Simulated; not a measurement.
# Mg3Zr: the cost of one run

Method: DFT PBE, scalar-relativistic, plane waves, PAW.

1 further run of the same task is left out (set aside as unsound or not needed).

**1. The starting structure**

The structure is cubic, space group Pm-3m (No. 221). The conventional cell has a = 4.365 Å, b = 4.365 Å, c = 4.365 Å, α = 90.00°, β = 90.00°, γ = 90.00°. Zr (site symmetry m-3m) has 12 Hg at 3.09 Å as nearest neighbours. Hg (site symmetry 4/mmm) is surrounded by 4 Zr at 3.09 Å and 8 Hg at 3.09 Å.

As a file:

```
Zr Hg
1.0
     4.36520    0.00000    0.00000
     0.00000    4.36520    0.00000
     0.00000    0.00000    4.36520
Zr Hg
1 3
Direct
  0.00000 0.00000 0.00000
  0.00000 0.50000 0.50000
  0.50000 0.00000 0.50000
  0.50000 0.50000 0.00000
```

The structure comes from the Crystallography Open Database.

**2. One element swapped, cell strained: Hg → Mg, first probe**

The change: Mg takes all sites of Hg, and lengths are scaled by 1.028 as a first guess of the size; strain xx, yy, zz, yz, xz, xy = +2.8, +2.8, +2.8, +0.0, +0.0, +0.0 %.

Contents of input.yaml:

```yaml
crystal:
  lattice:
    - [4.6129888732, 0.0, 0.0]
    - [0.0, 4.6129888732, 0.0]
    - [0.0, 0.0, 4.6129888732]
  atoms:
    - { symbol: Zr, position: [0.0, 0.0, 0.0] }
    - { symbol: Mg, position: [0.0, 0.5, 0.5] }
    - { symbol: Mg, position: [0.5, 0.0, 0.5] }
    - { symbol: Mg, position: [0.5, 0.5, 0.0] }
basis:
  ecutwfc: 420
kpoints:
  mp_grid: { grid: [4, 4, 4] }
hamiltonian:
  xc: pbe
scf:
  occupations: { method: gaussian, width: 0.1 }
output:
  forces: true
  stress: true
  eigenvalues: true
```

What time and memory should one allow on 1 thread of an Arm CPU, shared host?

About 1.7 s, with a peak of 0.31 GiB.
